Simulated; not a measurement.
# BH6N3: molecular dynamics, part 2 of 2

The plan is to follow the molecule's vibrations and see whether its bonds hold. The start is relaxed first. Runs: 150 steps of 1 fs at constant energy, with velocities drawn for 1000 K; 40 steps of 2 fs under a Langevin thermostat at 700 K. SMILES of the start: NB(N)N.

RKS BLYP-D4/def2-SVP.

## (7) Run 2

40 steps of 2 fs under a Langevin thermostat at 700 K, from the relaxed start.

Contents of input.yaml:

```yaml
crystal:
  periodic: [false, false, false]
  atoms:
    - { symbol: B, position_ang: [0.008321, -0.01063, 0.003157] }
    - { symbol: "N", position_ang: [-0.013005, 0.180271, 1.435477] }
    - { symbol: H, position_ang: [-0.858702, -0.002455, 1.975357] }
    - { symbol: H, position_ang: [0.82717, 0.015497, 1.990444] }
    - { symbol: "N", position_ang: [1.265147, 0.047637, -0.702756] }
    - { symbol: H, position_ang: [1.311205, 0.027615, -1.72058] }
    - { symbol: H, position_ang: [2.082983, 0.494426, -0.289823] }
    - { symbol: "N", position_ang: [-1.212203, -0.27466, -0.714027] }
    - { symbol: H, position_ang: [-2.119946, -0.316005, -0.253785] }
    - { symbol: H, position_ang: [-1.29097, -0.161696, -1.723465] }
basis:
  gaussian: { orbitals: def2-SVP }
hamiltonian:
  xc: blyp
  dispersion: d4
md:
  timestep: 2.0
  n_steps: 40
  ensemble: nvt_langevin
  temperature: 700.0
  initial_velocities: maxwell_boltzmann
  seed: 89277
  friction: 0.02
```

Started as:

```bash
> dft run input.yaml --threads 1 --pin off --max-ram 2048MiB --backend cpu --events-out ev --progress --plain --runs-dir out
```

Output, cut to the lines that bear on the results:

```text
Warning: RAYON_NUM_THREADS=1 ignored (pool sized by the plan → 1); use --threads N
[...]
Functional definition: BLYP
[...]
1018 factors; their error is unknown
[...]
mean field -5241.23446981 eV, -192.6118141292 hartree, gradient 3.2e-5 eV, S^2 0.000000; 0 other end points of the search recorded, 0 dependent functions left out
[...]
reference -5241.23479069 eV, -192.6118259214 hartree; 16, 16 occupied and 70, 70 virtual orbitals, 1018 factors
md step     0: t =     0.00 fs  T =   630.0 K  F+E_penalty+E_count = -5241.55960839 eV  E_kin = 0.814338 eV  (26 SCF iters)
[...]
md step    10: t =    20.00 fs  T =   363.7 K  F+E_penalty+E_count = -5241.06098289 eV  E_kin = 0.470057 eV  (30 SCF iters, 7 dispersion substeps)
[...]
md step    20: t =    40.00 fs  T =   476.2 K  F+E_penalty+E_count = -5241.16230425 eV  E_kin = 0.615519 eV  (28 SCF iters, 7 dispersion substeps)
[...]
Total energy: -5240.89830135 eV, -192.5994601663 hartree
Atom 0 at     0.170846    -0.023928     0.156513 Å, force    -0.838548     1.086022     2.635183 eV/Å
Atom 1 at     0.153978     0.084991     1.702816 Å, force     1.296827    -1.366949    -1.773475 eV/Å
Atom 2 at    -0.185277     0.945059     2.116409 Å, force    -0.184135     0.380368     0.094904 eV/Å
Atom 3 at     1.074913    -0.179838     2.125500 Å, force    -0.756554     0.442530    -0.149523 eV/Å
Atom 4 at     1.408311    -0.027471    -0.558672 Å, force    -1.295834    -0.543255    -1.686106 eV/Å
Atom 5 at     1.517731     0.263999    -1.555717 Å, force    -0.155030    -0.431554     0.935599 eV/Å
Atom 6 at     2.156387     0.242122     0.006817 Å, force     2.027424     0.588801     0.947375 eV/Å
Atom 7 at    -1.084209    -0.023695    -0.514252 Å, force     0.349131     0.311237    -2.559186 eV/Å
Atom 8 at    -1.995210     0.372246    -0.221726 Å, force     0.734063    -0.386460    -0.041569 eV/Å
Atom 9 at    -0.869368     0.092701    -1.563423 Å, force    -1.177344    -0.080741     1.596798 eV/Å
Dipole moment:     0.157083     0.449667    -0.223897 e Å
```

Wall time 90 s (1 thread of Arm Neoverse V2, shared host); peak memory 0.11 GiB.

## (8) The trajectory

One step in 3; energies are changes from step 0:

```csv
time (fs),T (K),potential energy change (meV/atom)
0.0,630,0.0
6.0,339,41.3
12.0,338,37.0
18.0,365,42.2
24.0,242,66.6
30.0,392,51.4
36.0,627,37.9
42.0,358,47.4
48.0,482,55.7
54.0,558,57.7
60.0,490,77.0
66.0,488,71.8
72.0,478,68.0
78.0,436,58.9
80.0,407,66.2
```

time (fs), T (K) and a bar:
```
      0.0        630 ##############################
      4.0        462 #################
      6.0        339 #######
     10.0        348 ########
     14.0        303 #####
     18.0        365 ##########
     20.0        364 #########
     24.0        242 
     28.0        327 #######
     32.0        477 ##################
     34.0        555 ########################
     38.0        509 #####################
     42.0        358 #########
     46.0        434 ###############
     48.0        482 ###################
     52.0        529 ######################
     56.0        456 #################
     60.0        490 ###################
     62.0        609 ############################
     66.0        488 ###################
     70.0        582 ##########################
     74.0        565 #########################
     76.0        433 ###############
     80.0        407 #############
```

## (9) Snapshots as a file

Extended XYZ, with forces in eV/Å:

```xyz
10
time_fs=10.0 T=348 dE=0.5196
B     0.021   -0.063   -0.014   -0.937    0.820    2.068
N    -0.033    0.184    1.439    5.051    0.698   -3.194
H    -0.740   -0.093    1.998   -3.187   -1.200    2.474
H     0.916    0.008    1.834   -0.865    0.101    0.411
N     1.243    0.070   -0.723   -1.234    0.419    0.356
H     1.389   -0.432   -1.550    0.129   -0.974   -1.920
H     2.101    0.301   -0.310    1.598    0.531    1.052
N    -1.224   -0.225   -0.676   -1.062    0.195   -1.923
H    -2.123   -0.436   -0.221    0.520    0.252   -0.040
H    -1.353    0.357   -1.539   -0.013   -0.843    0.716
10
time_fs=20.0 T=364 dE=0.4986
B     0.019   -0.064    0.045    0.900    0.969   -1.971
N     0.046    0.130    1.435    1.059   -0.277    1.252
H    -0.791   -0.101    1.924   -1.149    0.077    0.772
H     0.856   -0.036    2.062   -0.288    0.031   -0.641
N     1.254    0.047   -0.758   -2.886    0.053   -0.202
H     1.371   -0.733   -1.373    0.103   -0.648   -0.995
H     2.087    0.219   -0.293    2.345    0.496    1.379
N    -1.240   -0.189   -0.676   -1.038   -0.288    0.063
H    -1.995   -0.622   -0.103    0.174    0.593   -0.604
H    -1.617    0.495   -1.388    0.779   -1.004    0.945
10
time_fs=30.0 T=392 dE=0.5141
B     0.041   -0.061    0.020    0.250    0.733    1.605
N     0.098    0.057    1.515   -3.157    0.190   -1.746
H    -0.861    0.145    1.981    1.703   -0.074   -0.457
H     0.839   -0.136    2.155    0.827   -0.291    0.454
N     1.274    0.015   -0.738   -1.016   -0.642   -0.795
H     1.401   -0.841   -1.292    0.045    0.282   -0.375
H     2.122    0.195   -0.244    0.954    0.255    0.719
N    -1.264   -0.182   -0.616   -0.411   -0.158   -0.095
H    -1.925   -0.739   -0.061   -0.214    0.387   -0.266
H    -1.719    0.307   -1.430    1.019   -0.683    0.956
10
time_fs=40.0 T=476 dE=0.3973
B     0.076    0.031    0.055   -0.483   -1.474    0.589
N     0.094   -0.033    1.520   -0.909    1.094   -0.261
H    -0.489    0.539    2.176    0.438   -0.634   -0.812
H     0.952   -0.327    1.933    1.002   -0.123    0.709
N     1.329   -0.035   -0.692    0.686    0.744    1.266
H     1.525   -0.746   -1.396   -0.206    0.051   -0.173
H     2.194    0.174   -0.121   -0.977   -0.273   -0.836
N    -1.223   -0.202   -0.537    1.517    1.488   -1.786
H    -1.950   -0.692   -0.097   -1.291   -0.762    1.167
H    -1.465    0.038   -1.505    0.223   -0.112    0.136
10
time_fs=50.0 T=453 dE=0.6869
B     0.051    0.058    0.082    1.419   -1.661   -0.361
N     0.128   -0.092    1.525   -0.690    0.755    0.289
H    -0.090    0.736    2.081   -0.272    0.105    0.317
H     1.079   -0.347    1.708    0.985   -0.233    0.720
N     1.358   -0.051   -0.597    1.830    0.087   -0.613
H     1.559   -0.525   -1.533   -0.559    0.880    1.371
H     2.314    0.190   -0.116   -2.387   -0.492   -0.991
N    -1.188   -0.182   -0.564    1.382    1.009   -0.650
H    -1.951   -0.491    0.003   -0.931   -0.278   -0.021
H    -1.200   -0.125   -1.578   -0.776   -0.173   -0.061
10
time_fs=60.0 T=490 dE=0.7700
B     0.103    0.004    0.122   -0.845   -0.934   -0.237
N     0.178   -0.118    1.588   -1.365    0.262   -0.307
H     0.078    0.806    1.993   -0.203    0.469    0.665
H     1.129   -0.397    1.742    0.948   -0.262    0.670
N     1.349   -0.038   -0.512    4.093    0.902   -0.629
H     1.417    0.012   -1.540    0.211   -0.060    0.343
H     2.341    0.221   -0.024   -3.152   -0.763   -1.447
N    -1.134   -0.124   -0.622   -0.815    0.381    2.013
H    -2.004   -0.141   -0.051    0.660   -0.130   -0.293
H    -1.392   -0.224   -1.587    0.468    0.137   -0.777
10
time_fs=70.0 T=582 dE=0.6507
B     0.116   -0.055    0.163    0.356    0.322   -0.208
N     0.203   -0.022    1.665   -0.363   -1.413   -0.677
H     0.053    0.881    2.042   -0.753    1.565    0.613
H     1.097   -0.298    2.105   -0.174   -0.205   -0.620
N     1.384   -0.021   -0.503    1.860    0.369    0.601
H     1.466    0.334   -1.456    0.087   -0.228   -0.152
H     2.267    0.210    0.073   -1.767   -0.461   -1.184
N    -1.128   -0.076   -0.622   -0.522    0.466    1.650
H    -1.985    0.203   -0.073    0.820   -0.581   -0.850
H    -1.293   -0.101   -1.646    0.456    0.166    0.826
10
time_fs=80.0 T=407 dE=0.6616
B     0.171   -0.024    0.157   -0.839    1.086    2.635
N     0.154    0.085    1.703    1.297   -1.367   -1.774
H    -0.185    0.945    2.116   -0.184    0.380    0.095
H     1.075   -0.180    2.126   -0.757    0.443   -0.149
N     1.408   -0.028   -0.559   -1.296   -0.543   -1.686
H     1.518    0.264   -1.556   -0.155   -0.432    0.936
H     2.156    0.242    0.007    2.027    0.589    0.947
N    -1.084   -0.024   -0.514    0.349    0.311   -2.559
H    -1.995    0.372   -0.222    0.734   -0.387   -0.042
H    -0.869    0.093   -1.563   -1.177   -0.081    1.597
```

On run 2: Against a set 700 K the second half averages 475 K with a spread of 64 K; 64 meV/atom has gone into potential energy, and a thermostat that acts over some 50 fs has not made it up in 80 fs. A step of 2 fs is long for atoms as light as 1 u, and this run prints no conserved energy by which to check it. The bonds all hold.

## (10) What came out

What follows sums up all 2 parts.

| quantity | value |
| --- | --- |
| relaxation of the start | 11 moves, 1.924 eV lower |
| run 1: length | 150 steps of 1 fs |
| run 1: temperature, first and last step | 1000 and 394 K |
| run 1: temperature, second half | mean 568 K, from 232 to 862 K |
| run 1: potential energy, second half | +47 meV/atom from this run's first step |
| run 1: largest change of the total energy | 3.94 meV/atom |
| run 1: bonds formed or broken | 0 |
| run 2: length | 40 steps of 2 fs |
| run 2: temperature, first and last step | 630 and 407 K |
| run 2: temperature, second half | mean 475 K, from 358 to 609 K |
| run 2: potential energy, second half | +64 meV/atom from this run's first step |
| run 2: bonds formed or broken | 0 |

**Reading.** Mean temperatures of the second halves: 568 K, 475 K. No bond formed or broke in any run. 80 fs on 10 atoms is far too short and small for converged averages. The nuclei move classically, without zero-point motion, which matters most for hydrogen.
